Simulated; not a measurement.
# Mn4Ga: from a guess to a relaxed structure, part 3 of 3

Where does this trial cell of Mn4Ga go when cell and atoms are let free?

DFT PBE, scalar-relativistic, plane waves, PAW. The steps go on from the part before.

### Step 5. Changed: dispersion d3bj, scf.algorithm direct_min

input.yaml reads:

```yaml
crystal:
  lattice:
    - [3.6448254938, 0.0, 0.0]
    - [-1.8224127469, 3.15651147, 0.0]
    - [0.0, 0.0, 8.2457668371]
  atoms:
    - { symbol: Mn, position: [0.3333333333, 0.6666666667, 0.0], spin: -0.24 }
    - { symbol: Mn, position: [0.6666666667, 0.3333333333, 0.0], spin: -0.24 }
    - { symbol: Mn, position: [0.0, 0.0, 0.1924547703], spin: 3.82 }
    - { symbol: Mn, position: [0.0, 0.0, 0.8075452297], spin: 3.82 }
    - { symbol: Ga, position: [0.0, 0.0, 0.5] }
basis:
  ecutwfc: 420
kpoints:
  mp_grid: { grid: [12, 12, 6] }
hamiltonian:
  xc: pbe
  dispersion: d3bj
scf:
  occupations: { method: gaussian, width: 0.1 }
  algorithm: direct_min
output:
  forces: true
  eigenvalues: true
  stress: true
magnetization:
  spin_polarized: true
```

Started as:

```bash
$ dft run input.yaml --threads 1 --pin off --max-ram 2560MiB --backend cpu --events-out ev --progress --plain --runs-dir out
```

The program printed:

```text
Warning: RAYON_NUM_THREADS=1 ignored (pool sized by the plan → 1); use --threads N
Engine: dft, x86_64-unknown-linux-gnu
Pseudopotentials: kind: paw
Pseudopotential: Mn, paw, valence charge 15, recommended cutoff 420 eV (normal), Mn.paw
Pseudopotential: Ga, paw, valence charge 13, recommended cutoff 420 eV (normal), Ga.paw
Functional definition: PBE
  parameter kappa = 0.804
  parameter beta = 0.06672455060314922
  exchange = pbe_x(kappa = kappa, mu = beta*pi^2/3)
  correlation = pbe_c(beta = beta)
Crystal: 5 atoms, lattice volume = 94.867 Å³
Basis set: ecut = 420 eV, 1815 PW (Γ), exchange–correlation on 50×50×120 points (8 copies of the dense FFT grid, shifted against one another)
Bands: 49, of which v1, the nominal top of the filled ones, is band 37 counted from 1 (36 counted from 0)
Symmetry: 24 space group operations
Space group: P6/mmm (ITA 191), of the structure as read, at distance tolerance 4.6e-5 Å
Magnetic group: BNS 191.233 (UNI 1463), of the structure as read, at distance tolerance 4.6e-5 Å
k-points: 76 of 864
Non-local potential: Mn, projectors of the file, l = 0: 3, l = 1: 2, l = 2: 3, l = 3: 1
Non-local potential: Ga, projectors of the file, l = 0: 2, l = 1: 2, l = 2: 3, l = 3: 1
PAW form: soft (Blöchl's): semilocal exchange-correlation on the pseudo side does not see the compensation charge
PAW one-centre angular grid: Mn, 590 points (default); XC on 64 Gauss nodes
PAW one-centre angular grid: Ga, 590 points (default); XC on 64 Gauss nodes
Initial density: superposition of atomic densities (chi_scale 0.1, normalization cell)
Starting moments: Σ|m| = 8.12 μB on 4 of 5 sites
Initial wavefunctions: pseudopotential atomic-orbital guess
Functional: x = pbe(κ = 0.804, μ = 0.2195149727645171), c = pbe(β = 0.06672455060314922)
iter 1 solved again at ethr=1.98e-2 eV; its pass at ethr=1.00e-1 eV (dr2=1.45e1 eV) is discarded
SCF iter   1: F=—  HF=-19373.419899 eV  |F-HF|=—  |Δ(HF+E_count)|=         —  Δρ=3.28e-2 (↑2.62e-2 ↓3.28e-2)  dr2=1.48e1  dr2_m=7.07e-2  M=6.979 μB ∫|m|=7.974 μB  β_m=0.30  ethr=1.98e-2  ⟨swp⟩=2.2  Hψ=35085  notcnv=0
Mixer restart at iter 1: flushing history
preconditioner: auto → Kerker (q_TF=auto, 2.612 Å⁻¹)  [metal: Δε(μ)=0.013 eV  Ē_g=7.611 eV  σ=0.100 eV  W_gap=0.07  n_scr=36 (ndim 8)  ℏωp=24.4 eV  f_vac=0.010  D(μ)=4.51/eV (n_scr^D=36)]
spin=Collinear: Kerker preconditioning applied to the charge; magnetization (m = ρ↑ − ρ↓) channel mixes plain (no charge-response kernel on spin).
SCF iter   2: F=—  HF=-19374.189438 eV  |F-HF|=—  |Δ(HF+E_count)|=   7.70e-1  Δρ=2.37e-2 (↑2.12e-2 ↓2.37e-2)  dr2=1.58e1  dr2_m=4.61e-2  M=7.044 μB ∫|m|=8.123 μB  β_m=0.65  ethr=1.98e-2  ⟨swp⟩=2.0  Hψ=14896  notcnv=0
SCF iter   3: F=—  HF=-19376.297454 eV  |F-HF|=—  |Δ(HF+E_count)|=    2.11e0  Δρ=2.04e-2 (↑2.04e-2 ↓2.02e-2)  dr2=1.32e1  dr2_m=2.44e-2  M=7.087 μB ∫|m|=8.251 μB  β_m=0.47  ethr=1.98e-2  ⟨swp⟩=2.9  Hψ=15073  notcnv=0  defer=13
SCF iter   4: F=—  HF=-19376.212741 eV  |F-HF|=—  |Δ(HF+E_count)|=   8.47e-2  Δρ=1.11e-2 (↑1.11e-2 ↓1.05e-2)  dr2=2.56e0  dr2_m=8.79e-3  M=6.818 μB ∫|m|=8.217 μB  β_m=0.64  ethr=1.81e-2  ⟨swp⟩=3.8  Hψ=15575  notcnv=0  defer=22
SCF iter   5: F=—  HF=-19375.443795 eV  |F-HF|=—  |Δ(HF+E_count)|=   7.69e-1  Δρ=1.56e-2 (↑1.56e-2 ↓1.34e-2)  dr2=1.04e0  dr2_m=1.46e-2  M=6.529 μB ∫|m|=8.409 μB  β_m=0.82  ethr=3.51e-3  ⟨swp⟩=4.8  Hψ=19159  notcnv=0  defer=15
SCF iter   6: F=—  HF=-19375.917301 eV  |F-HF|=—  |Δ(HF+E_count)|=   4.74e-1  Δρ=1.14e-2 (↑1.14e-2 ↓6.48e-3)  dr2=3.18e-1  dr2_m=1.69e-2  M=6.459 μB ∫|m|=8.400 μB  β_m=0.76  ethr=1.42e-3  ⟨swp⟩=4.2  Hψ=16915  notcnv=0  defer=10
SCF iter   7: F=—  HF=-19375.938595 eV  |F-HF|=—  |Δ(HF+E_count)|=         —  Δρ=5.49e-3 (↑5.49e-3 ↓4.89e-3)  dr2=1.16e-1  dr2_m=1.60e-3  M=6.513 μB ∫|m|=8.433 μB  β_m=0.76  ethr=4.35e-4  ⟨swp⟩=4.2  Hψ=20669  notcnv=0  defer=7
Mixer restart at iter 7: flushing history
SCF iter   8: F=—  HF=-19375.941175 eV  |F-HF|=—  |Δ(HF+E_count)|=         —  Δρ=3.13e-3 (↑2.13e-3 ↓3.13e-3)  dr2=1.84e-2  dr2_m=8.46e-4  M=6.486 μB ∫|m|=8.399 μB  ethr=1.60e-4  ⟨swp⟩=4.0  Hψ=18688  notcnv=0  defer=2
Mixer restart at iter 8: flushing history
SCF iter   9: F=—  HF=-19375.938720 eV  |F-HF|=—  |Δ(HF+E_count)|=   2.46e-3  Δρ=2.57e-3 (↑2.57e-3 ↓2.56e-3)  dr2=1.36e-2  dr2_m=9.77e-5  M=6.482 μB ∫|m|=8.455 μB  ethr=2.52e-5  ⟨swp⟩=4.1  Hψ=21632  notcnv=0
iter 10 solved again at ethr=3.21e-7 eV; its pass at ethr=1.87e-5 eV (dr2=2.35e-4 eV) is discarded
SCF iter  10: F=—  HF=-19375.933291 eV  |F-HF|=—  |Δ(HF+E_count)|=   5.43e-3  Δρ=2.88e-4 (↑2.61e-4 ↓2.88e-4)  dr2=2.82e-4  dr2_m=1.43e-5  M=6.481 μB ∫|m|=8.432 μB  ethr=3.21e-7  ⟨swp⟩=4.0  Hψ=31935  notcnv=0
SCF iter  11: F=—  HF=-19375.933204 eV  |F-HF|=—  |Δ(HF+E_count)|=   8.69e-5  Δρ=4.65e-5 (↑4.65e-5 ↓3.34e-5)  dr2=1.16e-6  dr2_m=1.13e-6  M=6.484 μB ∫|m|=8.430 μB  ethr=3.21e-7  ⟨swp⟩=2.2  Hψ=13124  notcnv=0
Mixer restart at iter 11: flushing history
SCF iter  12: F=—  HF=-19375.933205 eV  |F-HF|=—  |Δ(HF+E_count)|=   9.24e-7  Δρ=8.46e-6 (↑8.46e-6 ↓7.32e-6)  dr2=2.94e-8  dr2_m=4.64e-8  M=6.485 μB ∫|m|=8.428 μB  β_m=0.76  ethr=1.60e-9  ⟨swp⟩=4.4  Hψ=18380  notcnv=0
SCF iter  13: F=—  HF=-19375.933205 eV  |F-HF|=—  |Δ(HF+E_count)|=   1.14e-8  Δρ=6.47e-6 (↑6.47e-6 ↓5.17e-6)  dr2=1.33e-7  dr2_m=2.14e-9  M=6.485 μB ∫|m|=8.428 μB  ethr=4.02e-11  ⟨swp⟩=4.2  Hψ=21392  notcnv=0
Mixer restart at iter 13: flushing history
SCF iter  14: F=-19375.933205 eV  HF=-19375.933205 eV  |F-HF|=3.35e-8  |Δ(HF+E_count)|=  6.98e-10  Δρ=2.71e-6 (↑2.71e-6 ↓2.38e-6)  dr2=1.02e-8  dr2_m=1.32e-9  M=6.485 μB ∫|m|=8.428 μB  ethr=4.02e-11  ⟨swp⟩=4.0  Hψ=17772  notcnv=0
SCF iter  15: F=-19375.933205 eV  HF=-19375.933205 eV  |F-HF|=3.36e-8  |Δ(HF+E_count)|=  7.64e-11  Δρ=2.71e-6 (↑2.71e-6 ↓2.41e-6)  dr2=1.03e-8  dr2_m=1.35e-9  M=6.485 μB ∫|m|=8.428 μB  ethr=1.39e-11  ⟨swp⟩=4.2  Hψ=20501  notcnv=0
WARN: dispersion: an atom stands within reach of a switch of its C6 between two reference coordination numbers of its element: through that C6 alone, e_disp changes by 0.025 eV or more while the distances to its neighbours run over a stretch of 0.05 Å that contains this geometry (sites counted from 0 in the run's list of atoms or, in a supercell that it derives, in that cell's: here a list of 5) — site 2 (Mn): coordination number 6.069 (about 5.65 to 6.49 with every neighbour 0.05 Å farther or nearer), switch near 5.763 between the references 9.885 (weight 1.00) and 1.641 (weight 0.00), e_disp changing by some 0.23 eV; site 3 (Mn): coordination number 6.069 (about 5.65 to 6.49 with every neighbour 0.05 Å farther or nearer), switch near 5.763 between the references 9.885 (weight 1.00) and 1.641 (weight 0.00), e_disp changing by some 0.23 eV; some 0.46 eV in sum. This is how the published method behaves, and the energy and the forces stay consistent. Where you compare this geometry's total energy with another's, compare their components.e_disp too, and, where the geometries are yours to choose, keep both on one side of the switch, which a site's coordination number tells: a relaxation that ends in reach of it can search the other side under relax.adjacent_minimum: search, except where no move that the cell, the constraints and the symmetry allow carries the atom there
SCF 1 converged in 15 iterations: F = -19375.933205 eV  dr2 = 1.03e-8
  Residual-converged pass: ⟨swp⟩=2.0  Hψ=9390  notcnv=0  max |occ|·‖R‖ = 6.6e-6 eV (tolerance 6.7e-6 eV)  dr2=1.03e-8  dr2_m=1.36e-9  dr2_onsite=2.85e-8  max |Δocc| = 9.2e-10
SCF converged after 15 iterations
Magnetization: 6.4848 μB (39.7424 up, 33.2576 down)
Absolute magnetization: 8.4282 μB (∫|ρ↑−ρ↓|, with the PAW one-centre terms)
Spin contamination: 1.0310 ħ² per cell (⟨S²⟩ above its minimum at these occupations)
Per-site moments (μB) at R_I (Å): [(-0.22605232923768617, 0.8680406542488944), (-0.22605232923768614, 0.8680406542488944), (3.4770277219301278, 1.046077830587032), (3.4770277219301273, 1.046077830587032), (-0.10869948472450335, 1.046077830587032)]
Free energy (F): -19375.933205 eV
Harris-Foulkes:  -19375.933205 eV  (|F-HF|=3.36e-8)
Internal energy: -19375.906979 eV  (E = F + TS)
E sigma→0 (E₀):  -19375.920092 eV
Entropy (-TS):   -0.026225 eV (-5.245 meV/atom)
Fermi energy:    10.044266 eV
--- Per-component energies (eV) ---
  E_band       = -1269.692043
  E_kinetic    = 1333.167866
  E_local      = -14930.632537  (includes V_loc(G=0)·N_el)
  E_nonlocal   = 1392.939341
  E_hartree    = 6586.663325
  E_xc         = -522.010351
  E_vxc        = -637.141444  (∫ρ·V_xc dr)
  E_paw        = -7186.412583  (= ΣΔE_a)
  E_vpaw       = -1601.352579  (= ΣTr[D̂ρ^β])
  E_aug_tail   = -0.000189  (compensation charges beyond the density's cutoff)
  E_ewald      = -6048.369848
  E_disp       = -1.252002  (pairwise vdW)
  E_smearing   = -0.026225  (= −TS)
  E_closure    = -0.000000  (closes the sum)
  Σ components = -19375.933205   (vs F -19375.933205, Δ=0.00e0)
--- Forces (eV/Å), atoms counted from 1 ---
  atom   1  Mn     0.00000000     0.00000000     0.00000000
  atom   2  Mn     0.00000000    -0.00000000    -0.00000000
  atom   3  Mn     0.00000000     0.00000000    -0.09387261
  atom   4  Mn     0.00000000     0.00000000     0.09387261
  atom   5  Ga    -0.00000000     0.00000000     0.00000000
  max |Σ_I F_I| component: 7.40e-17 eV/Å
--- Stress (GPa, compression-positive) ---
       -1.602946       0.000000       0.000000
        0.000000      -1.602946       0.000000
        0.000000       0.000000      -1.323096
  P = ⅓ Tr σ = -1.5097 GPa (-15.097 kbar)
--- Band table (eV; the first three rows and the last of 152) ---
  k-point 0 ↑: bands = ["-70.9500", "-70.9484", "-69.0862", "-68.6416", "-39.7566", "-39.7566", "-39.7530", "-39.7530", "-39.5597", "-39.5505", "-38.2316", "-38.2316", "-37.7634", "-37.4563", "-37.1464", "-37.1464", "-4.6020", "-4.6020", "-4.5389", "-4.4945", "-4.4945", "2.5937", "4.0787", "5.8555", "6.2521", "6.7005", "6.7005", "6.8472", "6.8472", "7.5036", "7.5036", "7.5841", "7.8549", "7.8549", "9.3028", "9.3028", "9.4451", "9.5216", "9.5216", "9.9316", "9.9316", "11.0341", "11.0341", "11.1626", "12.3524", "14.4818", "16.2979", "16.2979", "20.0657"]
  k-point 1 ↑: bands = ["-70.9500", "-70.9484", "-69.0862", "-68.6416", "-39.7566", "-39.7566", "-39.7530", "-39.7530", "-39.5597", "-39.5506", "-38.2316", "-38.2316", "-37.7634", "-37.4563", "-37.1464", "-37.1464", "-4.6020", "-4.6020", "-4.5388", "-4.4945", "-4.4945", "2.6546", "3.8889", "6.0344", "6.2645", "6.7004", "6.7004", "6.8506", "6.8506", "7.5038", "7.5038", "7.6245", "7.8473", "7.8473", "9.3028", "9.3028", "9.4729", "9.5215", "9.5215", "9.9404", "9.9404", "11.0295", "11.0295", "11.1626", "11.7740", "15.1638", "16.3060", "16.3060", "20.0676"]
  k-point 2 ↑: bands = ["-70.9500", "-70.9484", "-69.0862", "-68.6416", "-39.7566", "-39.7566", "-39.7530", "-39.7530", "-39.5596", "-39.5507", "-38.2316", "-38.2316", "-37.7634", "-37.4563", "-37.1464", "-37.1464", "-4.6020", "-4.6020", "-4.5386", "-4.4945", "-4.4945", "2.8335", "3.5104", "6.2036", "6.4138", "6.7002", "6.7002", "6.8576", "6.8576", "7.5043", "7.5043", "7.7423", "7.8321", "7.8321", "9.3028", "9.3028", "9.5213", "9.5213", "9.5813", "9.9581", "9.9581", "10.8821", "11.0201", "11.0201", "11.1628", "16.3223", "16.3223", "16.3390", "20.0553"]
  k-point 75 ↓: bands = ["-69.1170", "-69.1170", "-67.1076", "-67.1065", "-38.6091", "-37.9184", "-37.9184", "-37.9177", "-37.9177", "-37.2148", "-35.9581", "-35.9480", "-35.9002", "-35.9002", "-35.8984", "-35.8984", "-4.6023", "-4.6023", "-4.5520", "-4.5422", "-4.5422", "5.4017", "5.4804", "6.9157", "7.4818", "7.4818", "8.1150", "8.1150", "8.5171", "8.5171", "9.1656", "9.3045", "9.3045", "9.6675", "9.6675", "11.0858", "11.0858", "11.2021", "11.4823", "11.8417", "11.8417", "12.0020", "12.2592", "12.3864", "12.3864", "12.5949", "12.5949", "12.8154", "15.3913"]
```

Wall time 4.7 min (1 thread of Intel Xeon at 2.70GHz, shared host); peak memory 1.8 GiB.

| run | ending | energy change | pressure (GPa) | gap (eV) | abs. moment (μB) | force (eV/Å) | cycles | time |
| --- | --- | --- | --- | --- | --- | --- | --- | --- |
| step 4 | converged | 0 | 0.0 | 0.00 | 8.43 | 0.00 | - | 4.2 min |
| variant | converged | -250.4 meV/atom (offset of the dispersion model) | -1.5 | 0.00 | 8.43 | 0.09 | 15 | 4.7 min |

Changing the dispersion term and solver moves the energy by -250.4 meV/atom, and the pressure goes from 0.0 to -1.5 GPa and the largest force goes from 0.00 to 0.09 eV/Å. The dispersion term adds attraction between atoms and pulls the pressure down.

### Step 6. Outcome

This closing draws on all 3 parts. Changes of volume or cell count from the first structure of part 1.

| quantity | value |
| --- | --- |
| symmetry at the end (tolerance 0.05 Å) | space group P6/mmm (No. 191) |
| conventional cell | a = 3.645 Å, b = 3.645 Å, c = 8.246 Å, α = 90.00°, β = 90.00°, γ = 120.00° |
| volume | 18.97 Å³/atom |
| energy over the elements | +0.76 eV/atom |
| gap on the mesh | none (metal) |
| total moment | 6.48 μB/cell |

**Reading.** The space group P6/mmm (No. 191) is kept, and the volume per atom grows by 16.9 % from the first guess. With a positive formation energy it can't be a ground state. No finished test with a distortion of lower symmetry is shown, so the end may be a saddle point. Other magnetic orders were not searched.
